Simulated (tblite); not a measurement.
**GFN1-xTB run of CuPH3Cl (SMILES [PH3]->[Cu][Cl])**

What is the electronic atomisation energy of CuPH3Cl at GFN1-xTB? The job is set up through a Python script.

The calculation is run with tblite 0.8.0.

18 further runs of the same task are left out: 18 set aside as unsound or not needed.

**1. Starting point**

CuPH3Cl: 6 atoms, total charge 0, spin state singlet. SMILES: `[PH3]->[Cu][Cl]`. Geometry: optimised at GFN1-xTB.

Bond lengths: Cu1–P2 2.235 Å, Cu1–Cl6 2.057 Å, P2–H3 1.372 Å, P2–H4 1.372 Å, P2–H5 1.372 Å. Angles: P2–Cu1–Cl6 179.8°, Cu1–P2–H3 120.8°, Cu1–P2–H4 121.0°, Cu1–P2–H5 120.8°, H3–P2–H4 96.1°, H3–P2–H5 96.1°, H4–P2–H5 96.1°.

**2. The harmonic vibrations at GFN1-xTB**

start.xyz reads:

```xyz
6
start geometry
Cu    -0.003144     0.002679    -1.498935
P      0.001776     0.001291     0.735987
H     -1.155121    -0.218338     1.440549
H      0.393252     1.110917     1.442113
H      0.770161    -0.894609     1.436011
Cl    -0.006915    -0.001961    -3.555736
```

calc.py reads:

```python
"""GFN1-xTB harmonic vibrations"""
import json
import numpy as np
from tblite.interface import Calculator
from tblite.interface import symbols_to_numbers
from ase.data import atomic_masses

symbols = list(map(str, np.loadtxt("start.xyz", skiprows=2, usecols=0, dtype=str, ndmin=1)))
numbers = np.array(symbols_to_numbers(symbols))
positions = np.loadtxt("start.xyz", skiprows=2, usecols=(1, 2, 3), ndmin=2) / 0.52917721

calc = Calculator("GFN1-xTB", numbers, positions, charge=0, uhf=0)
calc.set("verbosity", 0)
calc.set("accuracy", 0.01)
wfn = calc.singlepoint()
h = 0.005  # bohr
n = positions.size
H, D = np.zeros((n, n)), np.zeros((n, 3))
for a in range(n):
    g, d = [], []
    for sign in (1, -1):
        x = positions.ravel().copy()
        x[a] += sign * h
        calc.update(x.reshape(-1, 3))
        y = calc.singlepoint()
        g.append(y.get('gradient').ravel())
        d.append(y.get('dipole'))
    H[a], D[a] = (g[0] - g[1]) / (2 * h), (d[0] - d[1]) / (2 * h)
mass = np.repeat(atomic_masses[numbers], 3)
H = (H + H.T) / 2 / np.sqrt(np.outer(mass, mass))
# project out translations and rotations
com = positions - atomic_masses[numbers] @ positions / atomic_masses[numbers].sum()
T = [np.tile(v, len(numbers)) for v in np.eye(3)] + [np.cross(com, v).ravel() for v in np.eye(3)]
U, sv, _ = np.linalg.svd((np.array(T) * np.sqrt(mass)).T)
Q = U[:, (sv > 1e-3 * sv.max()).sum():]
w, V = np.linalg.eigh(Q.T @ H @ Q)
freq = np.sign(w) * np.sqrt(np.abs(w)) * 5140.487
inten = (((Q @ V).T / np.sqrt(mass)) @ D) ** 2
inten = inten.sum(axis=1) * 974.88
print(f"E = {wfn.get('energy'):.8f} Eh, max gradient {np.abs(wfn.get('gradient')).max():.2e} Eh/bohr")
print("mode   frequency/cm^-1   IR/(km/mol)")
for i, (v, s) in enumerate(zip(freq, inten), 1):
    print(f"{i:4d} {v:14.2f} {s:14.3f}")
zpe = freq[freq > 0].sum() / 2 / 219474.63
print(f"imaginary modes: {(freq < -10).sum()}, zero-point energy {zpe:.6f} Eh = {zpe * 2625.4996:.4f} kJ/mol")
out = {k: np.asarray(wfn.get(k)).tolist() for k in ("energy", "gradient", "charges", "dipole", "orbital-energies", "orbital-occupations")}
out.update(symbols=symbols, positions=(positions * 0.529177210903).tolist(), frequencies=freq.tolist(), intensities=inten.tolist(), zpe=zpe)
json.dump(out, open("results.json", "w"))
```

Run with:

```console
python calc.py
```

Standard output:

```text
E = -13.07001495 Eh, max gradient 2.70e-05 Eh/bohr
mode   frequency/cm^-1   IR/(km/mol)
   1          61.06          0.843
   2          61.08          0.844
   3         281.12         18.255
   4         336.64         19.146
   5         336.66         19.163
   6         442.24         40.242
   7        1087.85        186.355
   8        1160.43         27.288
   9        1160.44         27.239
  10        2413.86        245.818
  11        2463.51        303.990
  12        2463.69        304.091
imaginary modes: 0, zero-point energy 0.027950 Eh = 73.3824 kJ/mol
```

Wall time 0.51 s (1 thread of Intel Xeon at 2.70GHz, shared host).

**3. The Cl atom: a single-point energy at GFN1-xTB**

molecule.xyz reads:

```xyz
1

Cl     0.000000     0.000000     0.000000
```

xtb_job.py reads:

```python
import json
import numpy as np
from tblite.interface import Calculator
from tblite.interface import symbols_to_numbers

symbols = list(map(str, np.loadtxt("molecule.xyz", skiprows=2, usecols=0, dtype=str, ndmin=1)))
numbers = np.array(symbols_to_numbers(symbols))
positions = np.loadtxt("molecule.xyz", skiprows=2, usecols=(1, 2, 3), ndmin=2) / 0.5291772

tb = Calculator("GFN1-xTB", numbers, positions, charge=0, uhf=1)
tb.set("verbosity", 0)
tb.set("accuracy", 0.1)
tb.add("spin-polarization", 1.0)
res = tb.singlepoint()

print(f"Total energy: {res.get('energy') * 627.5095:.8f} kcal/mol")
eps = np.atleast_2d(res.get("orbital-energies")) * 27.211386
occ = np.atleast_2d(res.get("orbital-occupations"))
filled = occ.sum(axis=0) if eps.shape[0] == 1 else occ[0]
homo = np.nonzero(filled > 0.5)[0].max()
print(f"HOMO {eps[0, homo]:.4f} eV")
if homo + 1 < eps.shape[1]:
    print(f"LUMO {eps[0, homo + 1]:.4f} eV, gap {eps[0, homo + 1] - eps[0, homo]:.4f} eV")
mu = res.get("dipole") * 2.541746
print(f"Dipole moment: {np.linalg.norm(mu):.4f} D, components " + " ".join(f"{c:.4f}" for c in mu))
q = res.get("charges")
print("Charges:", " ".join(f"{s}{i + 1}={c:+.4f}" for i, (s, c) in enumerate(zip(symbols, q))))
out = {k: np.asarray(res.get(k)).tolist() for k in ("energy", "gradient", "charges", "dipole", "orbital-energies", "orbital-occupations")}
out.update(symbols=symbols, positions=(positions * 0.529177210903).tolist())
json.dump(out, open("results.json", "w"))
```

Run the same way, it converges to -4.17438 Eh (log not shown).

**4. The Cu atom: a single-point energy at GFN1-xTB**

script.py reads:

```python
import json
import numpy as np
from tblite.interface import Calculator

symbols = ["Cu"]
numbers = np.array([29])
positions = np.array([  # bohr
    [0.000000, 0.000000, 0.000000],
])

calculator = Calculator("GFN1-xTB", numbers, positions, charge=0, uhf=1)
calculator.set("accuracy", 0.1)
calculator.add("spin-polarization", 1.0)
wfn = calculator.singlepoint()

print(f"Energy: {wfn.get('energy'):.8f} Eh")
eps = np.atleast_2d(wfn.get("orbital-energies")) * 27.211386
occ = np.atleast_2d(wfn.get("orbital-occupations"))
filled = occ.sum(axis=0) if eps.shape[0] == 1 else occ[0]
homo = np.nonzero(filled > 0.5)[0].max()
print(f"HOMO {eps[0, homo]:.4f} eV")
if homo + 1 < eps.shape[1]:
    print(f"LUMO {eps[0, homo + 1]:.4f} eV, gap {eps[0, homo + 1] - eps[0, homo]:.4f} eV")
mu = wfn.get("dipole") * 2.541746
print(f"dipole: {np.linalg.norm(mu):.4f} D, components " + " ".join(f"{c:.4f}" for c in mu))
q = wfn.get("charges")
print("Charges:", " ".join(f"{s}{i + 1}={c:+.4f}" for i, (s, c) in enumerate(zip(symbols, q))))
out = {k: np.asarray(wfn.get(k)).tolist() for k in ("energy", "gradient", "charges", "dipole", "orbital-energies", "orbital-occupations")}
out.update(symbols=symbols, positions=(positions * 0.529177210903).tolist())
json.dump(out, open("results.json", "w"))
```

Run the same way, it converges to -4.39921 Eh (log not shown).

**5. The H atom: a single-point energy at GFN1-xTB**

start.xyz reads:

```xyz
1
start geometry
H      0.000000     0.000000     0.000000
```

job.py reads:

```python
import json
import numpy as np
from tblite.interface import Calculator
from tblite.interface import symbols_to_numbers

symbols = list(map(str, np.loadtxt("start.xyz", skiprows=2, usecols=0, dtype=str, ndmin=1)))
numbers = np.array(symbols_to_numbers(symbols))
positions = np.loadtxt("start.xyz", skiprows=2, usecols=(1, 2, 3), ndmin=2) / 0.5291772

calc = Calculator("GFN1-xTB", numbers, positions, charge=0, uhf=1)
calc.set("accuracy", 0.1)
calc.add("spin-polarization", 1.0)
result = calc.singlepoint()

print(f"E(total): {result.get('energy') * 627.5095:.8f} kcal/mol")
eps = np.atleast_2d(result.get("orbital-energies")) * 27.211386
occ = np.atleast_2d(result.get("orbital-occupations"))
filled = occ.sum(axis=0) if eps.shape[0] == 1 else occ[0]
homo = np.nonzero(filled > 0.5)[0].max()
print(f"HOMO {eps[0, homo]:.4f} eV")
if homo + 1 < eps.shape[1]:
    print(f"LUMO {eps[0, homo + 1]:.4f} eV, gap {eps[0, homo + 1] - eps[0, homo]:.4f} eV")
mu = result.get("dipole") * 2.541746
print(f"|mu|: {np.linalg.norm(mu):.4f} D, components " + " ".join(f"{c:.4f}" for c in mu))
q = result.get("charges")
print("Charges:", " ".join(f"{s}{i + 1}={c:+.4f}" for i, (s, c) in enumerate(zip(symbols, q))))
out = {k: np.asarray(result.get(k)).tolist() for k in ("energy", "gradient", "charges", "dipole", "orbital-energies", "orbital-occupations")}
out.update(symbols=symbols, positions=(positions * 0.529177210903).tolist())
json.dump(out, open("results.json", "w"))
```

Run the same way, it converges to -0.43724 Eh (log not shown).

**6. The P atom: the energy at GFN1-xTB**

job.py reads:

```python
"""GFN1-xTB single point"""
import json
import numpy as np
from tblite.interface import Calculator

symbols = ["P"]
numbers = np.array([15])
positions = np.array([  # bohr
    [0.000000, 0.000000, 0.000000],
])

calc = Calculator("GFN1-xTB", numbers, positions, charge=0, uhf=3)
calc.set("accuracy", 0.1)
calc.add("spin-polarization", 1.0)
result = calc.singlepoint()

print(f"E(total): {result.get('energy'):.8f} Eh")
eps = np.atleast_2d(result.get("orbital-energies")) * 27.211386
occ = np.atleast_2d(result.get("orbital-occupations"))
filled = occ.sum(axis=0) if eps.shape[0] == 1 else occ[0]
homo = np.nonzero(filled > 0.5)[0].max()
print("  MO   occupation   energy/eV")
for i in range(max(0, homo - 4), min(eps.shape[1], homo + 5)):
    print(f"{i + 1:4d} {filled[i]:10.4f} {eps[0, i]:12.4f}")
mu = result.get("dipole") * 2.541746
print(f"Dipole moment: {np.linalg.norm(mu):.4f} D, components " + " ".join(f"{c:.4f}" for c in mu))
q = result.get("charges")
print("Charges:", " ".join(f"{s}{i + 1}={c:+.4f}" for i, (s, c) in enumerate(zip(symbols, q))))
out = {k: np.asarray(result.get(k)).tolist() for k in ("energy", "gradient", "charges", "dipole", "orbital-energies", "orbital-occupations")}
out.update(symbols=symbols, positions=(positions * 0.529177210903).tolist())
json.dump(out, open("results.json", "w"))
```

Run the same way, it converges to -2.48848 Eh (log not shown).

**7. Summary of results**

Level: GFN1-xTB.

| quantity | value |
| --- | --- |
| molecule: total energy | -13.07001 Eh |
| molecule: dipole moment | 8.57 D |
| molecule: HOMO energy | -11.16 eV |
| molecule: LUMO energy | -7.05 eV |
| molecule: HOMO–LUMO gap | 4.11 eV |
| molecule: largest force on an atom | 0.002 eV/Å |
| molecule: lowest harmonic wavenumber | 61 cm⁻¹ |
| molecule: highest harmonic wavenumber | 2464 cm⁻¹ |
| molecule: zero-point energy | 73.4 kJ/mol |
| Cl atom: total energy | -4.17438 Eh |
| Cl atom: dipole moment | 0.00 D |
| Cl atom: HOMO energy (as the program lists it) | -13.32 eV |
| Cl atom: LUMO energy (as the program lists it) | -1.53 eV |
| Cl atom: largest force on an atom | 0.000 eV/Å |
| Cu atom: total energy | -4.39921 Eh |
| Cu atom: dipole moment | 0.00 D |
| Cu atom: HOMO energy (as the program lists it) | -9.31 eV |
| Cu atom: LUMO energy (as the program lists it) | -5.24 eV |
| Cu atom: largest force on an atom | 0.000 eV/Å |
| H atom: total energy | -0.43724 Eh |
| H atom: dipole moment | 0.00 D |
| H atom: HOMO energy (as the program lists it) | -12.87 eV |
| H atom: largest force on an atom | 0.000 eV/Å |
| P atom: total energy | -2.48848 Eh |
| P atom: dipole moment | 0.00 D |
| P atom: HOMO energy (as the program lists it) | -10.60 eV |
| electronic atomisation energy | 18.945 eV |

**Reading.** Taking the molecule apart into free atoms costs 18.94 eV (1828 kJ/mol), before zero-point energy and without spin-orbit coupling. Tight-binding and semi-empirical models aren't fitted to free atoms, so this value can be far from the true one. All 12 modes (molecule) are real, so the shape is a minimum at this level.
